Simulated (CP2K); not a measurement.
**CH2GeN (SMILES N#[C][GeH2]) at PM3**

Aim: the energy change on altering one bond length of CH2GeN at PM3, from 2 runs. 

Program for the calculation: CP2K 2026.2.

2 further runs of the same task are left out: 1 that didn't finish, 1 set aside as unsound or not needed. Runs told in other sessions of the task aren't counted.

**1. The system as given**

CH2GeN has 5 atoms, charge 0, and is taken as a doublet. SMILES: `N#[C][GeH2]`. The coordinates come from a PBE0-D4/def2-TZVP relaxation.

Bond lengths: N1–C2 1.154 Å, C2–Ge3 1.912 Å, Ge3–H4 1.534 Å, Ge3–H5 1.534 Å. Angles: N1–C2–Ge3 175.5°, C2–Ge3–H4 108.2°, C2–Ge3–H5 108.2°, H4–Ge3–H5 114.7°.

**2. A single-point energy at PM3**

molecule.xyz

```xyz
5

N      1.590700    -1.029300     1.293200
C      0.838400    -0.535900     0.570400
Ge    -0.315900     0.241400    -0.740100
H     -1.658900    -0.498000    -0.695900
H     -0.404300     1.748400    -0.468900
```

job.inp

```
&GLOBAL
    PROJECT job
    RUN_TYPE ENERGY
    PRINT_LEVEL MEDIUM
&END GLOBAL

&FORCE_EVAL
    METHOD QS
    &DFT
        MULTIPLICITY 2
        LSD T
        &QS
            METHOD PM3
            EPS_DEFAULT 1.0E-10
            &SE
                &COULOMB
                    CUTOFF [angstrom] 50
                    RC_RANGE [angstrom] 0
                &END COULOMB
                &EXCHANGE
                    CUTOFF [angstrom] 50
                    RC_RANGE [angstrom] 0
                &END EXCHANGE
            &END SE
        &END QS
        &POISSON
            PERIODIC NONE
            POISSON_SOLVER ANALYTIC
        &END POISSON
        &SCF
            SCF_GUESS ATOMIC
            EPS_SCF 1.0E-06
            MAX_SCF 50
            &OT
                MINIMIZER CG
                PRECONDITIONER FULL_SINGLE_INVERSE
            &END OT
            &OUTER_SCF
                EPS_SCF 1.0E-06
                MAX_SCF 5
            &END OUTER_SCF
        &END SCF
        &PRINT
            &MOMENTS
                PERIODIC F
                REFERENCE COM
                MAX_MOMENT 1
            &END MOMENTS
            &MO_CUBES
                NLUMO 1
                NHOMO -1
                WRITE_CUBE F
            &END MO_CUBES
            &HIRSHFELD OFF
            &END HIRSHFELD
        &END PRINT
    &END DFT
    # structure
    &SUBSYS
        # vacuum box
        &CELL
            ABC 13.2 12.8 12
            PERIODIC NONE
        &END CELL
        &TOPOLOGY
            COORD_FILE_NAME molecule.xyz
            COORD_FILE_FORMAT XYZ
            &CENTER_COORDINATES
            &END CENTER_COORDINATES
        &END TOPOLOGY
    &END SUBSYS
&END FORCE_EVAL
```

Launch:

```
$ OMP_NUM_THREADS=1 cp2k.psmp -i job.inp -o job.out
```

The program printed, cut to the lines that bear on the results:

```text
CP2K| version string:                                       CP2K version 2026.2
[...]
 GLOBAL| Method name                                                        CP2K
[...]
 GLOBAL| Run type                                                         ENERGY
[...]
                             - Atoms:                                          5
[...]
                             - Spherical basis functions:                     14
[...]
 Number of electrons:                                                          8
[...]
     1 OT CG       0.80E-01    0.0     0.20668783       -12.1390957574 -1.21E+01
[...]
    48 OT CG       0.19E+00    0.0     0.00000095       -14.5871754043 -4.85E-11
  *** SCF run converged in    48 steps ***
  Core-core repulsion energy [eV]:                            481.08221324043802
  Core Hamiltonian energy [eV]:                              -611.14971755450927
  Two-electron integral energy [eV]:                         -533.73944999006301
  Electronic energy [eV]:                                    -878.01944254954083
  Total energy [eV]:                                         -396.93722930910280
  Atomic reference energy [eV]:                               399.71636945922523
  Heat of formation [kcal/mol]:                                64.08849944116945
[...]
 SE_DIPOLE| Moment [Debye]          2.19721639      -1.46523779       2.35110535
 SE_DIPOLE| Derivative [a.u.]       0.00000000       0.00000000       0.00000000
 *** WARNING in qs_scf_post_se.F:140 :: Printing of MO cube files not ***
 *** implemented for Semi-Empirical method.                           ***
 ENERGY| Total FORCE_EVAL ( QS ) energy [hartree]            -14.587175404291868
[...]
```

Wall time 2.2 s (1 thread of AMD EPYC 7B13 (Zen 3), shared host); peak memory 0.18 GiB.

**3. The distorted shape, same level**

molecule.xyz

```xyz
5

N      2.262210    -0.659595     1.271100
C      1.509910    -0.166195     0.548300
Ge     0.355610     0.611105    -0.762200
H     -1.658900    -0.498000    -0.695900
H      0.267210     2.118105    -0.491000
```

calc.inp

```
&GLOBAL
   PROJECT calc
   RUN_TYPE ENERGY
   PRINT_LEVEL MEDIUM
&END GLOBAL

&FORCE_EVAL
   METHOD Quickstep
   &DFT
      MULTIPLICITY 2
      SPIN_POLARIZED T
      &QS
         METHOD PM3
         EPS_DEFAULT 1.0E-10
         &SE
            &COULOMB
               CUTOFF [angstrom] 50
               RC_RANGE [angstrom] 0
            &END COULOMB
            &EXCHANGE
               CUTOFF [angstrom] 50
               RC_RANGE [angstrom] 0
            &END EXCHANGE
         &END SE
      &END QS
      ! no periodic images
      &POISSON
         PERIODIC NONE
         POISSON_SOLVER ANALYTIC
      &END POISSON
      ! SCF settings
      &SCF
         SCF_GUESS ATOMIC
         EPS_SCF 1.0E-06
         MAX_SCF 50
         &OT
            MINIMIZER CG
            PRECONDITIONER FULL_SINGLE_INVERSE
         &END OT
         &OUTER_SCF
            EPS_SCF 1.0E-06
            MAX_SCF 5
         &END OUTER_SCF
      &END SCF
      &PRINT
         &MOMENTS
            PERIODIC F
            REFERENCE COM
            MAX_MOMENT 1
         &END MOMENTS
         &MO_CUBES
            NLUMO 1
            NHOMO -1
            WRITE_CUBE F
         &END MO_CUBES
         &HIRSHFELD OFF
         &END HIRSHFELD
      &END PRINT
   &END DFT
   &SUBSYS
      ! box in angstrom
      &CELL
         ABC 13.9 12.8 12
         PERIODIC NONE
      &END CELL
      &TOPOLOGY
         COORD_FILE_NAME molecule.xyz
         COORD_FILE_FORMAT XYZ
         &CENTER_COORDINATES
         &END CENTER_COORDINATES
      &END TOPOLOGY
   &END SUBSYS
&END FORCE_EVAL
```

Launch:

```
$ OMP_NUM_THREADS=1 cp2k.psmp -i calc.inp -o calc.out
```

The program printed, cut to the lines that bear on the results:

```text
CP2K| version string:                                       CP2K version 2026.2
[...]
 GLOBAL| Method name                                                        CP2K
[...]
 GLOBAL| Run type                                                         ENERGY
[...]
                             - Atoms:                                          5
[...]
                             - Spherical basis functions:                     14
[...]
 Number of electrons:                                                          8
[...]
     1 OT CG       0.80E-01    0.0     0.20301941       -12.2106542171 -1.22E+01
[...]
     9 OT CG       0.67E+00    0.0     0.00000073       -14.5099752758 -1.05E-10
  *** SCF run converged in     9 steps ***
  Core-core repulsion energy [eV]:                            469.09960584288649
  Core Hamiltonian energy [eV]:                              -607.93746914135704
  Two-electron integral energy [eV]:                         -511.99728736298192
  Electronic energy [eV]:                                    -863.93611282284803
  Total energy [eV]:                                         -394.83650697996154
  Atomic reference energy [eV]:                               399.71636945922523
  Heat of formation [kcal/mol]:                               112.53231103206323
[...]
 SE_DIPOLE| Moment [Debye]          2.41606528      -1.20674304       2.33884234
 SE_DIPOLE| Derivative [a.u.]       0.00000000       0.00000000       0.00000000
 *** WARNING in qs_scf_post_se.F:140 :: Printing of MO cube files not ***
 *** implemented for Semi-Empirical method.                           ***
 ENERGY| Total FORCE_EVAL ( QS ) energy [hartree]            -14.509975275837721
[...]
```

Wall time 2.4 s (1 thread of AMD EPYC 7B13 (Zen 3), shared host); peak memory 0.19 GiB.

**4. Outcome**

At PM3:

| quantity | value |
| --- | --- |
| first shape: total energy | -14.58718 Eh |
| first shape: dipole moment | 3.54 D |
| first shape: heat of formation | 64.1 kcal/mol |
| distorted shape: total energy | -14.50998 Eh |
| distorted shape: dipole moment | 3.57 D |
| distorted shape: heat of formation | 112.5 kcal/mol |
| energy change with the Ge3–H4 bond stretched from 1.534 to 2.301 Å | 2.101 eV |

With the Ge3–H4 bond stretched from 1.534 to 2.301 Å the energy rises by 2.10 eV (48 kcal/mol). The first shape isn't relaxed at this level, so the change isn't measured from a minimum.
